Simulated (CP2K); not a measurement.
# PM3 run of CH8AlBN2 (SMILES BN[CH2][AlH][NH2])

Aim: the energy difference between two shapes of CH8AlBN2 at PM3, from 2 runs. 

The calculation is run with CP2K 2026.2.

2 further runs of the same task are left out: 2 set aside as unsound or not needed.

## Step 1: The molecule

CH8AlBN2 has 13 atoms, charge 0, and is taken as a singlet. As SMILES, `BN[CH2][AlH][NH2]`. Geometry: a rough force-field guess. This is one conformer, not always the lowest.

Bond lengths: B1–N2 1.483 Å, N2–C3 1.444 Å, C3–Al4 2.016 Å, Al4–N5 1.919 Å, B1–H6 1.175 Å, B1–H7 1.225 Å, N2–H8 1.016 Å, C3–H9 1.075 Å, C3–H10 1.161 Å, Al4–H11 1.615 Å, N5–H12 1.017 Å, N5–H13 1.029 Å. Some angles: B1–N2–C3 108.7°, N2–C3–Al4 112.3°, C3–Al4–N5 119.4°, B1–N2–H8 108.7°, C3–N2–H8 105.3°, N2–B1–H6 125.9°, N2–B1–H7 119.8°, N2–C3–H9 113.1°, N2–C3–H10 109.8°, Al4–C3–H9 109.9°.

## Step 2: A single-point energy at PM3

File molecule.inp:

```
&FORCE_EVAL
 METHOD QS
 &DFT
  CHARGE 0
  MULTIPLICITY 1
  &QS
   METHOD PM3
   EPS_DEFAULT 1.0E-10
   &SE
    &COULOMB
     CUTOFF [angstrom] 50
     RC_RANGE [angstrom] 0
    &END COULOMB
    &EXCHANGE
     CUTOFF [angstrom] 50
     RC_RANGE [angstrom] 0
    &END EXCHANGE
   &END SE
  &END QS
  # no periodic images
  &POISSON
   PERIODIC NONE
   POISSON_SOLVER ANALYTIC
  &END POISSON
  # SCF settings
  &SCF
   SCF_GUESS ATOMIC
   EPS_SCF 1.0E-06
   MAX_SCF 100
   &DIAGONALIZATION
    ALGORITHM STANDARD
   &END DIAGONALIZATION
   &MIXING
    METHOD DIRECT_P_MIXING
    ALPHA 0.4
   &END MIXING
  &END SCF
  # extra output
  &PRINT
   &MOMENTS
    PERIODIC F
    REFERENCE COM
    MAX_MOMENT 1
   &END MOMENTS
   &MO ON
    ENERGIES T
    OCCUPATION_NUMBERS T
    NDIGITS 6
    &EACH
     QS_SCF 0
    &END EACH
    ADD_LAST NUMERIC
   &END MO
   &HIRSHFELD OFF
   &END HIRSHFELD
  &END PRINT
 &END DFT
 &SUBSYS
  &CELL
   ABC [angstrom] 16 17 16.7
   PERIODIC NONE
  &END CELL
  &COORD
   UNIT bohr
   B     -2.3351346     3.3463270     2.6522306
   N     -1.8218850     0.7305681     1.7867361
   C      0.5629494     0.7005215     0.4603373
   Al     1.6862026    -2.8323215    -0.4149839
   N      2.0556441    -3.7737831    -3.8983160
   H     -1.1306231     4.4888554     4.1277288
   H     -4.1834757     4.4816745     1.8443727
   H     -3.1377013     0.2458534     0.4765889
   H      0.5629494     1.8606243    -1.2071570
   H      2.1569334     1.4216410     1.7831456
   H      1.8233967    -4.9276498     1.8007200
   H      0.4251884    -3.2833991    -4.7906447
   H      3.3741060    -2.5242962    -4.5929793
  &END COORD
  &TOPOLOGY
   &CENTER_COORDINATES
   &END CENTER_COORDINATES
  &END TOPOLOGY
 &END SUBSYS
&END FORCE_EVAL
&GLOBAL
 PROJECT molecule
 RUN_TYPE ENERGY
 PRINT_LEVEL MEDIUM
&END GLOBAL
```

Launch:

```
$ OMP_NUM_THREADS=1 cp2k.psmp molecule.inp > molecule.out
```

The log of the run:

```text
CP2K| version string:                                       CP2K version 2026.2
[...]
 GLOBAL| Method name                                                        CP2K
[...]
 GLOBAL| Run type                                                         ENERGY
[...]
                             - Atoms:                                         13
[...]
                             - Spherical basis functions:                     28
[...]
 Number of electrons:                                                         28
[...]
     1 P_Mix/Diag. 0.40E+00    0.0     0.73730357       -17.8081780997 -1.78E+01
[...]
    25 DIIS/Diag.  0.98E-07    0.0     0.00000043       -24.7218046249 -7.89E-13
  *** SCF run converged in    25 steps ***
  Core-core repulsion energy [eV]:                           1719.77624976412926
  Core Hamiltonian energy [eV]:                             -1014.00022709000052
  Two-electron integral energy [eV]:                        -2756.98107589700567
  Electronic energy [eV]:                                   -2392.49076503850347
  Total energy [eV]:                                         -672.71451527437421
  Atomic reference energy [eV]:                               674.63578186048676
  Heat of formation [kcal/mol]:                                44.30546351719062
[...]
 SE_DIPOLE| Moment [Debye]         -0.42923882      -1.58233482       1.20815412
 SE_DIPOLE| Derivative [a.u.]       0.00000000       0.00000000       0.00000000
 ENERGY| Total FORCE_EVAL ( QS ) energy [hartree]            -24.721804624879113
[...]
```

Run time: 0.28 s. Hardware: 1 thread of Arm Neoverse V2, shared host.

## Step 3: The distorted shape at the same level

File job.inp:

```
&FORCE_EVAL
  METHOD QS
  &DFT
    CHARGE 0
    MULTIPLICITY 1
    &QS
      METHOD PM3
      EPS_DEFAULT 1.0E-10
      &SE
        &COULOMB
          CUTOFF [angstrom] 50
          RC_RANGE [angstrom] 0
        &END COULOMB
        &EXCHANGE
          CUTOFF [angstrom] 50
          RC_RANGE [angstrom] 0
        &END EXCHANGE
      &END SE
    &END QS
    &POISSON
      PERIODIC NONE
      POISSON_SOLVER ANALYTIC
    &END POISSON
    &SCF
      SCF_GUESS ATOMIC
      EPS_SCF 1.0E-06
      MAX_SCF 100
      &DIAGONALIZATION
        ALGORITHM STANDARD
      &END DIAGONALIZATION
      &MIXING
        METHOD DIRECT_P_MIXING
        ALPHA 0.4
      &END MIXING
    &END SCF
    &PRINT
      &MOMENTS
        PERIODIC F
        REFERENCE COM
        MAX_MOMENT 1
      &END MOMENTS
      &MO ON
        ENERGIES T
        OCCUPATION_NUMBERS T
        NDIGITS 6
        &EACH
          QS_SCF 0
        &END EACH
        ADD_LAST NUMERIC
      &END MO
      &HIRSHFELD OFF
      &END HIRSHFELD
    &END PRINT
  &END DFT
  &SUBSYS
    &CELL
      ABC [angstrom] 16 17 16.7
      PERIODIC NONE
    &END CELL
    &COORD
      UNIT bohr
      B     -2.3738437     3.3060022     2.5946733
      N     -1.8468350     0.7370367     1.7537395
      C      0.5782108     0.6566836     0.4673860
      Al     1.6069343    -2.8043441    -0.4134418
      N      2.0191969    -3.7948346    -3.8939810
      H     -1.1073115     4.4412929     4.1584236
      H     -4.1255443     4.4961006     1.8611383
      H     -3.1364351     0.2245486     0.4584683
      H      0.5970042     1.9342197    -1.2417655
      H      2.1808328     1.3620711     1.7787142
      H      1.8562477    -4.8883757     1.8119450
      H      0.4252696    -3.2116444    -4.7177107
      H      3.4383246    -2.5354588    -4.5864995
    &END COORD
    &TOPOLOGY
      &CENTER_COORDINATES
      &END CENTER_COORDINATES
    &END TOPOLOGY
  &END SUBSYS
&END FORCE_EVAL
&GLOBAL
  PROJECT job
  RUN_TYPE ENERGY
  PRINT_LEVEL MEDIUM
&END GLOBAL
```

Launch:

```
$ OMP_NUM_THREADS=1 cp2k.psmp job.inp > job.out
```

The log of the run:

```text
CP2K| version string:                                       CP2K version 2026.2
[...]
 GLOBAL| Method name                                                        CP2K
[...]
 GLOBAL| Run type                                                         ENERGY
[...]
                             - Atoms:                                         13
[...]
                             - Spherical basis functions:                     28
[...]
 Number of electrons:                                                         28
[...]
     1 P_Mix/Diag. 0.40E+00    0.0     0.72973740       -17.8176619387 -1.78E+01
[...]
    20 DIIS/Diag.  0.98E-07    0.0     0.00000023       -24.7228886323 -1.62E-12
  *** SCF run converged in    20 steps ***
  Core-core repulsion energy [eV]:                           1721.60090866145333
  Core Hamiltonian energy [eV]:                             -1013.64395465409109
  Two-electron integral energy [eV]:                        -2761.40193325016298
  Electronic energy [eV]:                                   -2394.34492127917247
  Total energy [eV]:                                         -672.74401261771925
  Atomic reference energy [eV]:                               674.63578186048676
  Heat of formation [kcal/mol]:                                43.62523856617641
[...]
 SE_DIPOLE| Moment [Debye]         -0.32463842      -1.49702621       1.24275038
 SE_DIPOLE| Derivative [a.u.]       0.00000000       0.00000000       0.00000000
 ENERGY| Total FORCE_EVAL ( QS ) energy [hartree]            -24.722888632348209
[...]
```

Wall time 0.3 s (1 thread of Arm Neoverse V2, shared host).

## Step 4: Summary of results

At PM3:

| quantity | value |
| --- | --- |
| first shape: total energy | -24.72180 Eh |
| first shape: dipole moment | 2.04 D |
| first shape: HOMO energy | -8.86 eV |
| first shape: heat of formation | 44.3 kcal/mol |
| distorted shape: total energy | -24.72289 Eh |
| distorted shape: dipole moment | 1.97 D |
| distorted shape: HOMO energy | -9.00 eV |
| distorted shape: heat of formation | 43.6 kcal/mol |
| energy change with the atoms displaced | -0.029 eV |

In words: With the atoms displaced the energy falls by 0.03 eV (2.8 kJ/mol). The first shape isn't relaxed at this level, so the change isn't measured from a minimum.
